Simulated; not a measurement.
# BAuCl3: a trial structure relaxed, part 3 of 4

Aim: relax BAuCl3 from this start, hexagonal perovskite (2H) type (P6_3/mmc, No. 194), and see where it ends.

DFT PBE, scalar-relativistic, plane waves, PAW.

## 4. The relaxation

input.yaml reads:

```yaml
crystal:
  lattice:
    - [6.8657984868, 0.0, 0.0]
    - [-3.4328992434, 5.9459559068, 0.0]
    - [0.0, 0.0, 5.9430040419]
  atoms:
    - { symbol: B, position: [0.3333333333, 0.6666666667, 0.75] }
    - { symbol: B, position: [0.6666666667, 0.3333333333, 0.25] }
    - { symbol: Au, position: [0.0, 0.0, 0.5] }
    - { symbol: Au, position: [0.0, 0.0, 0.0] }
    - { symbol: Cl, position: [0.1792156862, 0.3584313723, 0.25] }
    - { symbol: Cl, position: [0.8207843138, 0.1792156862, 0.75] }
    - { symbol: Cl, position: [0.8207843138, 0.6415686277, 0.75] }
    - { symbol: Cl, position: [0.1792156862, 0.8207843138, 0.25] }
    - { symbol: Cl, position: [0.6415686277, 0.8207843138, 0.25] }
    - { symbol: Cl, position: [0.3584313723, 0.1792156862, 0.75] }
basis:
  ecutwfc: 420
kpoints:
  mp_grid: { grid: [6, 6, 6] }
hamiltonian:
  xc: pbe
scf:
  occupations: { method: gaussian, width: 0.1 }
output:
  forces: true
  stress: true
  eigenvalues: true
relax:
  adjacent_minimum: "off"
  f_tol: 0.01
  max_steps: 80
  cell: { stress_tol: 0.05 }
```

Started as:

```console
dft run input.yaml --threads 1 --pin off --max-ram 2560MiB --backend cpu --events-out ev --progress --plain --runs-dir out
```

Standard output:

```text
Warning: RAYON_NUM_THREADS=1 ignored (pool sized by the plan → 1); use --threads N
Engine: dft, x86_64-unknown-linux-gnu
Pseudopotentials: kind: paw
Pseudopotential: B, paw, valence charge 3, recommended cutoff 420 eV (normal), B.paw
Pseudopotential: Au, paw, valence charge 19, recommended cutoff 420 eV (normal), Au.paw
Pseudopotential: Cl, paw, valence charge 7, recommended cutoff 420 eV (normal), Cl.paw
Functional definition: PBE
  parameter kappa = 0.804
  parameter beta = 0.06672455060314922
  exchange = pbe_x(kappa = kappa, mu = beta*pi^2/3)
  correlation = pbe_c(beta = beta)
Crystal: 10 atoms, lattice volume = 242.616 Å³
Basis set: ecut = 420 eV, 4723 PW (Γ), exchange–correlation on 96×96×80 points (8 copies of the dense FFT grid, shifted against one another)
Bands: 53, of which v1, the nominal top of the filled ones, is band 43 counted from 1 (42 counted from 0)
Symmetry: 24 space group operations
Space group: P63/mmc (ITA 194), of the structure as read, at distance tolerance 6.2e-5 Å
k-points: 28 of 216
Non-local potential: B, projectors of the file, l = 0: 2, l = 1: 2, l = 2: 1
Non-local potential: Au, projectors of the file, l = 0: 3, l = 1: 2, l = 2: 2, l = 3: 1
Non-local potential: Cl, projectors of the file, l = 0: 2, l = 1: 2, l = 2: 2
PAW form: soft (Blöchl's): semilocal exchange-correlation on the pseudo side does not see the compensation charge
PAW one-centre angular grid: B, 110 points (default); XC on 64 Gauss nodes
PAW one-centre angular grid: Au, 590 points (default); XC on 64 Gauss nodes
PAW one-centre angular grid: Cl, 110 points (default); XC on 64 Gauss nodes
Initial density: superposition of atomic densities (neutral atoms: chi_scale 0, normalization atom), corrected by the library's trained network
Initial wavefunctions: pseudopotential atomic-orbital guess
Functional: x = pbe(κ = 0.804, μ = 0.2195149727645171), c = pbe(β = 0.06672455060314922)
SCF iter   1: F=—  HF=-33078.830854 eV  |F-HF|=—  |Δ(HF+E_count)|=         —  Δρ=5.53e-3  dr2=2.20e-1  ethr=1.77e-3  ⟨swp⟩=9.7  Hψ=6208  notcnv=0
preconditioner: auto → LDOS  [metal: Δε(μ)=0.013 eV  Ē_g=7.430 eV  σ=0.100 eV  W_gap=0.08  n_scr=46 (ndim 8)  ℏωp=19.9 eV  f_vac=0.023  D(μ)=5.37/eV (n_scr^D=26)  β→1.0]
SCF iter   2: F=—  HF=-33078.849215 eV  |F-HF|=—  |Δ(HF+E_count)|=   1.84e-2  Δρ=7.58e-3  dr2=4.17e-1  ethr=2.56e-4  ⟨swp⟩=2.8  Hψ=2808  notcnv=0  defer=28
SCF iter   3: F=—  HF=-33078.778093 eV  |F-HF|=—  |Δ(HF+E_count)|=   7.11e-2  Δρ=9.23e-4  dr2=4.32e-3  ethr=2.56e-4  ⟨swp⟩=2.0  Hψ=2103  notcnv=0  defer=25
SCF iter   4: F=—  HF=-33078.777719 eV  |F-HF|=—  |Δ(HF+E_count)|=   3.73e-4  Δρ=4.55e-4  dr2=1.68e-3  ethr=5.02e-6  ⟨swp⟩=1.5  Hψ=1891  notcnv=0  defer=10
SCF iter   5: F=—  HF=-33078.777424 eV  |F-HF|=—  |Δ(HF+E_count)|=   2.96e-4  Δρ=1.74e-4  dr2=2.33e-4  ethr=1.95e-6  ⟨swp⟩=1.0  Hψ=1448  notcnv=0  defer=10
SCF iter   6: F=—  HF=-33078.777395 eV  |F-HF|=—  |Δ(HF+E_count)|=   2.84e-5  Δρ=7.33e-5  dr2=3.72e-5  ethr=2.70e-7  ⟨swp⟩=1.1  Hψ=1451  notcnv=0  defer=10
SCF iter   7: F=—  HF=-33078.777219 eV  |F-HF|=—  |Δ(HF+E_count)|=   1.76e-4  Δρ=1.43e-5  dr2=8.44e-7  ethr=4.33e-8  ⟨swp⟩=2.1  Hψ=1797  notcnv=0  defer=10
SCF iter   8: F=—  HF=-33078.777219 eV  |F-HF|=—  |Δ(HF+E_count)|=   2.58e-8  Δρ=4.84e-6  dr2=1.08e-7  ethr=9.81e-10  ⟨swp⟩=2.2  Hψ=2250  notcnv=0  defer=10
SCF iter   9: F=-33078.777219 eV  HF=-33078.777219 eV  |F-HF|=2.09e-8  |Δ(HF+E_count)|=   1.55e-8  Δρ=1.93e-6  dr2=2.67e-8  ethr=1.16e-10  ⟨swp⟩=10.8  Hψ=5585  notcnv=0
SCF 1 converged in 9 iterations: F = -33078.777219 eV  dr2 = 2.67e-8
relax step   1: F+E_penalty+E_count = -33078.77721898 eV  Δ(F+E_penalty+E_count) = +0.000e0 eV  max|allowed force component| = 5.655e-5 eV/Å  Δτ_max = 0.0000 Å  P = -0.019 GPa  Ω = 242.616 Å³  (9 SCF iters, dr2 threshold 1.00e-7 eV, accepted)
Crystal: 10 atoms, lattice volume = 242.469 Å³
Initial density: handed on by an earlier stage of this run
Initial wavefunctions: those handed on with the density
iter 1 solved again at ethr=9.55e-8 eV; its pass at ethr=3.10e-3 eV (dr2=8.21e-5 eV) is discarded
SCF iter   1: F=—  HF=-33078.777723 eV  |F-HF|=—  |Δ(HF+E_count)|=         —  Δρ=1.17e-4  dr2=3.62e-5  ethr=9.55e-8  ⟨swp⟩=3.0  Hψ=7001  notcnv=0
preconditioner: auto → LDOS  [metal: Δε(μ)=0.016 eV  Ē_g=7.262 eV  σ=0.100 eV  W_gap=0.09  n_scr=46 (ndim 8)  ℏωp=20.0 eV  f_vac=0.023  D(μ)=5.59/eV (n_scr^D=26)  β→1.0]
SCF iter   2: F=—  HF=-33078.777743 eV  |F-HF|=—  |Δ(HF+E_count)|=   1.99e-5  Δρ=4.16e-5  dr2=6.35e-6  ethr=4.21e-8  ⟨swp⟩=2.6  Hψ=2300  notcnv=0
SCF iter   3: F=—  HF=-33078.777560 eV  |F-HF|=—  |Δ(HF+E_count)|=   1.84e-4  Δρ=2.07e-5  dr2=2.62e-6  ethr=7.39e-9  ⟨swp⟩=2.0  Hψ=2298  notcnv=0
SCF iter   4: F=—  HF=-33078.777560 eV  |F-HF|=—  |Δ(HF+E_count)|=   2.99e-7  Δρ=1.26e-5  dr2=8.17e-7  ethr=3.05e-9  ⟨swp⟩=1.0  Hψ=1484  notcnv=0
SCF iter   5: F=—  HF=-33078.777559 eV  |F-HF|=—  |Δ(HF+E_count)|=   1.10e-7  Δρ=4.90e-6  dr2=1.39e-7  ethr=9.50e-10  ⟨swp⟩=2.0  Hψ=2242  notcnv=0
SCF iter   6: F=-33078.777559 eV  HF=-33078.777559 eV  |F-HF|=5.33e-9  |Δ(HF+E_count)|=   2.60e-8  Δρ=1.62e-6  dr2=7.14e-9  ethr=3.05e-11  ⟨swp⟩=3.4  Hψ=5682  notcnv=0
SCF 2 converged in 6 iterations: F = -33078.777559 eV  dr2 = 7.14e-9
relax step   2: F+E_penalty+E_count = -33078.77755943 eV  Δ(F+E_penalty+E_count) = -3.405e-4 eV  max|allowed force component| = 8.751e-3 eV/Å  Δτ_max = 0.0002 Å  P = +0.003 GPa  Ω = 242.469 Å³  energy of the carried Pulay correction = +1.343e-5 eV  (6 SCF iters, dr2 threshold 2.62e-8 eV, accepted)
Crystal: 10 atoms, lattice volume = 240.495 Å³
Basis set: ecut = 420 eV, 4675 PW (Γ), exchange–correlation on 96×96×80 points (8 copies of the dense FFT grid, shifted against one another)
iter 1 solved again at ethr=1.32e-6 eV; its pass at ethr=3.10e-3 eV (dr2=1.13e-3 eV) is discarded
SCF iter   1: F=—  HF=-33078.779054 eV  |F-HF|=—  |Δ(HF+E_count)|=         —  Δρ=9.22e-4  dr2=9.76e-4  ethr=1.32e-6  ⟨swp⟩=2.0  Hψ=7933  notcnv=0
preconditioner: auto → LDOS  [metal: Δε(μ)=0.017 eV  Ē_g=7.283 eV  σ=0.100 eV  W_gap=0.10  n_scr=46 (ndim 8)  ℏωp=20.0 eV  f_vac=0.021  D(μ)=5.53/eV (n_scr^D=26)  β→1.0]
SCF iter   2: F=—  HF=-33078.778947 eV  |F-HF|=—  |Δ(HF+E_count)|=   1.07e-4  Δρ=2.19e-4  dr2=1.84e-4  ethr=1.14e-6  ⟨swp⟩=2.9  Hψ=2567  notcnv=0
SCF iter   3: F=—  HF=-33078.778922 eV  |F-HF|=—  |Δ(HF+E_count)|=   2.46e-5  Δρ=7.63e-5  dr2=2.49e-5  ethr=2.14e-7  ⟨swp⟩=2.2  Hψ=2324  notcnv=0
SCF iter   4: F=—  HF=-33078.778935 eV  |F-HF|=—  |Δ(HF+E_count)|=   1.31e-5  Δρ=2.33e-5  dr2=1.93e-6  ethr=2.89e-8  ⟨swp⟩=2.7  Hψ=2359  notcnv=0
SCF iter   5: F=—  HF=-33078.778757 eV  |F-HF|=—  |Δ(HF+E_count)|=   1.79e-4  Δρ=1.51e-5  dr2=7.49e-7  ethr=2.24e-9  ⟨swp⟩=1.2  Hψ=1649  notcnv=0
SCF iter   6: F=—  HF=-33078.778757 eV  |F-HF|=—  |Δ(HF+E_count)|=   1.03e-7  Δρ=5.87e-6  dr2=2.08e-7  ethr=8.70e-10  ⟨swp⟩=2.4  Hψ=2348  notcnv=0
SCF iter   7: F=—  HF=-33078.778756 eV  |F-HF|=—  |Δ(HF+E_count)|=   3.73e-8  Δρ=2.34e-6  dr2=1.45e-8  ethr=2.41e-10  ⟨swp⟩=2.0  Hψ=1988  notcnv=0
SCF iter   8: F=-33078.778756 eV  HF=-33078.778756 eV  |F-HF|=1.60e-10  |Δ(HF+E_count)|=  9.90e-10  Δρ=4.24e-7  dr2=3.26e-10  ethr=1.07e-11  ⟨swp⟩=4.9  Hψ=5020  notcnv=0
SCF 3 converged in 8 iterations: F = -33078.778756 eV  dr2 = 3.26e-10
relax step   3: F+E_penalty+E_count = -33078.77875648 eV  Δ(F+E_penalty+E_count) = -1.197e-3 eV  max|allowed force component| = 1.921e-2 eV/Å  Δτ_max = 0.0097 Å  P = +0.130 GPa  Ω = 240.495 Å³  energy of the carried Pulay correction = +1.949e-4 eV  (8 SCF iters, dr2 threshold 9.22e-9 eV, accepted)
Crystal: 10 atoms, lattice volume = 241.152 Å³
iter 1 solved again at ethr=1.31e-7 eV; its pass at ethr=3.10e-3 eV (dr2=1.13e-4 eV) is discarded
SCF iter   1: F=—  HF=-33078.779142 eV  |F-HF|=—  |Δ(HF+E_count)|=         —  Δρ=1.11e-4  dr2=2.91e-5  ethr=1.31e-7  ⟨swp⟩=3.0  Hψ=6987  notcnv=0
preconditioner: auto → LDOS  [metal: Δε(μ)=0.017 eV  Ē_g=7.276 eV  σ=0.100 eV  W_gap=0.10  n_scr=46 (ndim 8)  ℏωp=20.0 eV  f_vac=0.022  D(μ)=5.54/eV (n_scr^D=26)  β→1.0]
SCF iter   2: F=—  HF=-33078.778982 eV  |F-HF|=—  |Δ(HF+E_count)|=   1.60e-4  Δρ=4.87e-5  dr2=1.18e-5  ethr=3.38e-8  ⟨swp⟩=2.0  Hψ=2299  notcnv=0
SCF iter   3: F=—  HF=-33078.778980 eV  |F-HF|=—  |Δ(HF+E_count)|=   2.66e-6  Δρ=1.14e-5  dr2=5.37e-7  ethr=1.37e-8  ⟨swp⟩=2.1  Hψ=2120  notcnv=0
SCF iter   4: F=—  HF=-33078.778980 eV  |F-HF|=—  |Δ(HF+E_count)|=   5.93e-8  Δρ=4.33e-6  dr2=4.57e-8  ethr=6.25e-10  ⟨swp⟩=2.1  Hψ=2309  notcnv=0
SCF iter   5: F=-33078.778980 eV  HF=-33078.778980 eV  |F-HF|=1.22e-8  |Δ(HF+E_count)|=   3.47e-9  Δρ=1.63e-6  dr2=1.47e-8  ethr=5.20e-11  ⟨swp⟩=5.0  Hψ=5054  notcnv=0
SCF 4 converged in 5 iterations: F = -33078.778980 eV  dr2 = 1.47e-8
relax step   4: F+E_penalty+E_count = -33078.77897960 eV  Δ(F+E_penalty+E_count) = -2.231e-4 eV  max|allowed force component| = 1.080e-2 eV/Å  Δτ_max = 0.0001 Å  P = +0.021 GPa  Ω = 241.152 Å³  energy of the carried Pulay correction = +1.342e-4 eV  (5 SCF iters, dr2 threshold 4.47e-8 eV, accepted)
Crystal: 10 atoms, lattice volume = 241.104 Å³
iter 1 solved again at ethr=2.50e-8 eV; its pass at ethr=3.10e-3 eV (dr2=2.15e-5 eV) is discarded
SCF iter   1: F=—  HF=-33078.779196 eV  |F-HF|=—  |Δ(HF+E_count)|=         —  Δρ=7.57e-5  dr2=1.89e-5  ethr=2.50e-8  ⟨swp⟩=3.0  Hψ=6247  notcnv=0
preconditioner: auto → LDOS  [metal: Δε(μ)=0.017 eV  Ē_g=7.273 eV  σ=0.100 eV  W_gap=0.10  n_scr=46 (ndim 8)  ℏωp=20.0 eV  f_vac=0.022  D(μ)=5.53/eV (n_scr^D=26)  β→1.0]
SCF iter   2: F=—  HF=-33078.779213 eV  |F-HF|=—  |Δ(HF+E_count)|=   1.71e-5  Δρ=3.28e-5  dr2=4.06e-6  ethr=2.19e-8  ⟨swp⟩=2.0  Hψ=2022  notcnv=0
SCF iter   3: F=—  HF=-33078.779029 eV  |F-HF|=—  |Δ(HF+E_count)|=   1.84e-4  Δρ=2.05e-5  dr2=2.56e-6  ethr=4.72e-9  ⟨swp⟩=2.0  Hψ=2105  notcnv=0
SCF iter   4: F=—  HF=-33078.779029 eV  |F-HF|=—  |Δ(HF+E_count)|=   3.61e-7  Δρ=9.95e-6  dr2=3.39e-7  ethr=2.97e-9  ⟨swp⟩=2.0  Hψ=1782  notcnv=0
SCF iter   5: F=—  HF=-33078.779028 eV  |F-HF|=—  |Δ(HF+E_count)|=   6.20e-8  Δρ=2.59e-6  dr2=2.19e-8  ethr=3.94e-10  ⟨swp⟩=2.0  Hψ=2274  notcnv=0
SCF iter   6: F=-33078.779028 eV  HF=-33078.779028 eV  |F-HF|=8.15e-10  |Δ(HF+E_count)|=   3.12e-9  Δρ=6.97e-7  dr2=1.62e-9  ethr=8.48e-12  ⟨swp⟩=4.8  Hψ=4902  notcnv=0
SCF 5 converged in 6 iterations: F = -33078.779028 eV  dr2 = 1.62e-9
relax step   5: F+E_penalty+E_count = -33078.77902849 eV  Δ(F+E_penalty+E_count) = -4.888e-5 eV  max|allowed force component| = 1.413e-3 eV/Å  Δτ_max = 0.0012 Å  P = +0.001 GPa  Ω = 241.104 Å³  energy of the carried Pulay correction = +1.387e-4 eV  (6 SCF iters, dr2 threshold 7.29e-9 eV, accepted)
Initial wavefunctions: pseudopotential atomic-orbital guess (no wavefunctions were taken with the density)
iter 1 solved again at ethr=4.27e-7 eV; its pass at ethr=3.10e-3 eV (dr2=3.67e-4 eV) is discarded
SCF iter   1: F=—  HF=-33078.778637 eV  |F-HF|=—  |Δ(HF+E_count)|=         —  Δρ=8.42e-5  dr2=4.89e-7  ethr=4.27e-7  ⟨swp⟩=3.0  Hψ=9277  notcnv=0
eigensolver tolerance schedule: the retry pair's looser diagonalisation over-reported the residual by 749.74 of it (diagonalisation noise at 0.12 of the residual, at the tolerance the schedule requests for it); recorded, not acted on — ethr = c·dr2/N_el stays at c = 1.0e-1
preconditioner: auto → LDOS  [metal: Δε(μ)=0.017 eV  Ē_g=7.272 eV  σ=0.100 eV  W_gap=0.10  n_scr=46 (ndim 8)  ℏωp=20.0 eV  f_vac=0.022  D(μ)=5.53/eV (n_scr^D=26)  β→1.0]
SCF iter   2: F=—  HF=-33078.778908 eV  |F-HF|=—  |Δ(HF+E_count)|=   2.71e-4  Δρ=5.92e-6  dr2=8.89e-8  ethr=5.69e-10  ⟨swp⟩=2.2  Hψ=2700  notcnv=0
SCF iter   3: F=—  HF=-33078.778908 eV  |F-HF|=—  |Δ(HF+E_count)|=   6.05e-8  Δρ=3.15e-6  dr2=2.98e-8  ethr=1.03e-10  ⟨swp⟩=2.0  Hψ=2684  notcnv=0
SCF iter   4: F=—  HF=-33078.778908 eV  |F-HF|=—  |Δ(HF+E_count)|=   3.52e-8  Δρ=9.40e-7  dr2=2.38e-9  ethr=3.47e-11  ⟨swp⟩=2.1  Hψ=2208  notcnv=0
SCF iter   5: F=-33078.778908 eV  HF=-33078.778908 eV  |F-HF|=1.46e-11  |Δ(HF+E_count)|=  9.02e-10  Δρ=1.88e-7  dr2=8.80e-11  ethr=1.00e-12  ⟨swp⟩=5.6  Hψ=6790  notcnv=0
SCF 6 converged in 5 iterations: F = -33078.778908 eV  dr2 = 8.80e-11
relax step   6: F+E_penalty+E_count = -33078.77890827 eV  Δ(F+E_penalty+E_count) = +1.202e-4 eV  max|allowed force component| = 1.432e-3 eV/Å  Δτ_max = 0.0000 Å  P = +0.001 GPa  Ω = 241.104 Å³  stress off target by 1.02e-3 GPa  SCF on the basis re-selected at this cell (its energy is not comparable with the rows above)  (5 SCF iters)
basis re-selected at this cell: Δ(F+E_penalty+E_count) = +1.202e-4 eV, ΔP = -0.000 GPa vs the last step (what re-selecting the basis moved, of the pressure what is left beyond the Pulay correction that the steps carried, after the strain that the cell walked since its last selection, with what the two solves' SCF thresholds leave and, on support functions, any second-order correction that the steps lacked; it is no measure of the basis error at this ecutwfc). This SCF's stress stands 1.02e-3 GPa from its target on what of the cell is left free (relax.cell.stress_tol is 5.00e-2 GPa) and its largest allowed force component is 1.43e-3 eV/Å (relax.f_tol is 1.00e-2 eV/Å): within both
SCF converged after 5 iterations
Free energy (F): -33078.778908 eV
Harris-Foulkes:  -33078.778908 eV  (|F-HF|=1.46e-11)
Internal energy: -33078.751237 eV  (E = F + TS)
E sigma→0 (E₀):  -33078.765072 eV
Entropy (-TS):   -0.027672 eV (-2.767 meV/atom)
Fermi energy:    4.428880 eV
--- Per-component energies (eV) ---
  E_band       = -1074.197964
  E_kinetic    = 2217.850866
  E_local      = -10127.584506  (includes V_loc(G=0)·N_el)
  E_nonlocal   = 362.123970
  E_hartree    = 4256.392507
  E_xc         = -1141.981374
  E_vxc        = -1330.729673  (∫ρ·V_xc dr)
  E_paw        = -23525.297850  (= ΣΔE_a)
  E_vpaw       = -708.646950  (= ΣTr[D̂ρ^β])
  E_aug_tail   = 0.003330  (compensation charges beyond the density's cutoff)
  E_ewald      = -5120.258181
  E_smearing   = -0.027672  (= −TS)
  E_closure    = 0.000000  (closes the sum)
  Σ components = -33078.778908   (vs F -33078.778908, Δ=0.00e0)
--- Forces (eV/Å), atoms counted from 1 ---
  atom   1  B     -0.00000000    -0.00000000     0.00000000
  atom   2  B      0.00000000     0.00000000     0.00000000
  atom   3  Au     0.00000000    -0.00000000     0.00000000
  atom   4  Au     0.00000000    -0.00000000    -0.00000000
  atom   5  Cl    -0.00000000     0.00143162     0.00000000
  atom   6  Cl    -0.00123982     0.00071581     0.00000000
  atom   7  Cl     0.00000000    -0.00143162     0.00000000
  atom   8  Cl     0.00123982    -0.00071581     0.00000000
  atom   9  Cl    -0.00123982    -0.00071581     0.00000000
  atom  10  Cl     0.00123982     0.00071581     0.00000000
  max |Σ_I F_I| component: 7.59e-18 eV/Å
--- Stress (GPa, compression-positive) ---
        0.000911      -0.000000       0.000000
        0.000000       0.000911       0.000000
        0.000000       0.000000       0.001022
  P = ⅓ Tr σ = 0.0009 GPa (0.009 kbar)
--- Band table (eV; the first three rows and the last of 28) ---
  k-point 0: bands = ["-100.3349", "-100.3315", "-51.9300", "-51.8279", "-51.7787", "-51.7787", "-51.7696", "-51.7696", "-10.8557", "-10.2548", "-10.0624", "-10.0624", "-10.0153", "-10.0153", "-2.2704", "-1.0942", "-0.8678", "-0.8678", "-0.8128", "-0.7567", "0.0969", "0.0969", "0.1988", "0.3596", "0.3596", "0.3903", "1.0309", "1.0309", "1.3228", "1.3228", "1.7208", "1.7208", "2.1423", "2.2261", "2.2261", "2.5238", "2.5373", "2.5373", "2.9880", "3.1481", "3.9471", "3.9471", "4.9143", "4.9143", "5.3027", "5.5770", "5.7125", "5.7125", "5.8468", "5.8468", "7.1084", "8.6051", "9.8394"]
  k-point 1: bands = ["-100.3347", "-100.3318", "-51.9232", "-51.8348", "-51.7781", "-51.7781", "-51.7702", "-51.7702", "-10.8177", "-10.2976", "-10.0585", "-10.0585", "-10.0177", "-10.0177", "-2.1375", "-1.2931", "-0.8260", "-0.7866", "-0.7866", "-0.4430", "-0.0014", "0.0522", "0.0522", "0.2413", "0.2413", "0.3709", "0.7738", "0.7738", "1.4843", "1.4843", "1.8447", "1.8447", "2.2662", "2.2769", "2.2769", "2.5617", "2.6017", "2.6017", "2.8180", "3.1017", "3.9698", "3.9698", "4.8581", "4.8581", "5.2987", "5.4073", "5.7665", "5.7665", "5.8252", "5.8252", "7.3414", "8.0227", "10.6303"]
  k-point 2: bands = ["-100.3341", "-100.3324", "-51.9046", "-51.8535", "-51.7764", "-51.7764", "-51.7719", "-51.7719", "-10.7123", "-10.4123", "-10.0486", "-10.0486", "-10.0250", "-10.0250", "-1.7720", "-1.3976", "-1.0082", "-0.5514", "-0.5514", "-0.5139", "-0.0326", "-0.0326", "0.0650", "0.0650", "0.1119", "0.3103", "0.3103", "0.4223", "1.7569", "1.7569", "1.9627", "1.9627", "2.3488", "2.4188", "2.4188", "2.4404", "2.6646", "2.6646", "2.6677", "2.9787", "4.1008", "4.1008", "4.6683", "4.6683", "5.0745", "5.5340", "5.8153", "5.8153", "5.8479", "5.8479", "7.4713", "7.5486", "11.0499"]
  k-point 27: bands = ["-100.3332", "-100.3332", "-51.8791", "-51.8791", "-51.7741", "-51.7741", "-51.7741", "-51.7741", "-10.3845", "-10.3845", "-10.2402", "-10.2402", "-10.0401", "-10.0401", "-1.4287", "-1.4287", "-0.7793", "-0.7793", "-0.5412", "-0.5412", "-0.1291", "-0.1291", "0.2263", "0.2263", "0.3153", "0.3153", "0.6622", "0.6622", "1.6625", "1.6625", "1.8123", "1.8123", "1.8728", "1.8728", "2.5815", "2.5815", "2.8427", "2.8427", "2.9384", "2.9384", "3.6642", "3.6642", "4.3380", "4.3380", "5.3933", "5.3933", "5.4061", "5.4061", "5.5179", "5.5179", "8.2405", "8.2405", "12.1862"]
--- Relaxed structure (5 steps of the walk, 5 accepted, 1 SCFs on fresh bases) ---
  F+E_penalty+E_count = -33078.77890827 eV   max|allowed force component| = 1.432e-3 eV/Å   (the final SCF, on the basis selected at the relaxed cell)
  cell:  # Å, volume = 241.1040 Å³
    - [6.904003431881795, 0.0, 0.0]
    - [-3.4520017159408973, 5.979042359824581, 0.0]
    - [0.0, 0.0, 5.840791560771655]
  atoms:
    - { symbol: B, position: [0.33333333333333326, 0.6666666666666666, 0.7499999999999999] }
    - { symbol: B, position: [0.6666666666666667, 0.3333333333333333, 0.24999999999999997] }
    - { symbol: Au, position: [6.88693025596666e-20, -3.9887484695151986e-21, 0.49999999999999994] }
    - { symbol: Au, position: [6.886930255966684e-20, -3.9887484695151986e-21, 0.0] }
    - { symbol: Cl, position: [0.18014087353428448, 0.3602817470685689, 0.24999999999999997] }
    - { symbol: Cl, position: [0.8198591264657153, 0.1801408735342845, 0.7499999999999999] }
    - { symbol: Cl, position: [0.8198591264657153, 0.6397182529314308, 0.7499999999999999] }
    - { symbol: Cl, position: [0.18014087353428443, 0.8198591264657152, 0.24999999999999997] }
    - { symbol: Cl, position: [0.6397182529314309, 0.8198591264657152, 0.24999999999999997] }
    - { symbol: Cl, position: [0.360281747068569, 0.1801408735342845, 0.7499999999999999] }
```

Wall time 1.8 min (1 thread of Intel Xeon Platinum 8259CL at 2.50GHz (Skylake/Cascade Lake), shared host); peak memory 0.69 GiB.

The steps of the relaxation:

```csv
step,energy from step 1 (eV/cell),largest force component (eV/Å),pressure (GPa),volume (Å³)
1,0.0000,0.0001,-0.02,242.62
2,-0.0003,0.0088,0.00,242.47
3,-0.0015,0.0192,0.13,240.49
4,-0.0018,0.0108,0.02,241.15
5,-0.0018,0.0014,0.00,241.10
6,-0.0017,0.0014,0.00,241.10
```

Step 1 is the start. Step 6 repeats the geometry before it on a plane-wave basis chosen anew for that cell, so its energy need not be comparable with the rows above.

|  | before | after | change |
| --- | --- | --- | --- |
| a (Å) | 6.866 | 6.904 | +0.6 % |
| b (Å) | 6.866 | 6.904 | +0.6 % |
| c (Å) | 5.943 | 5.841 | -1.7 % |
| volume (Å³/atom) | 24.26 | 24.11 | -0.6 % |
| shortest distance (Å) | 2.598 | 2.602 | +0.2 % |
| space group (0.01 Å) | P6_3/mmc | P6_3/mmc | same |

The run keeps the 24 symmetry operations of the start, so it could not have lowered the symmetry.

[end of part 3 of 4]
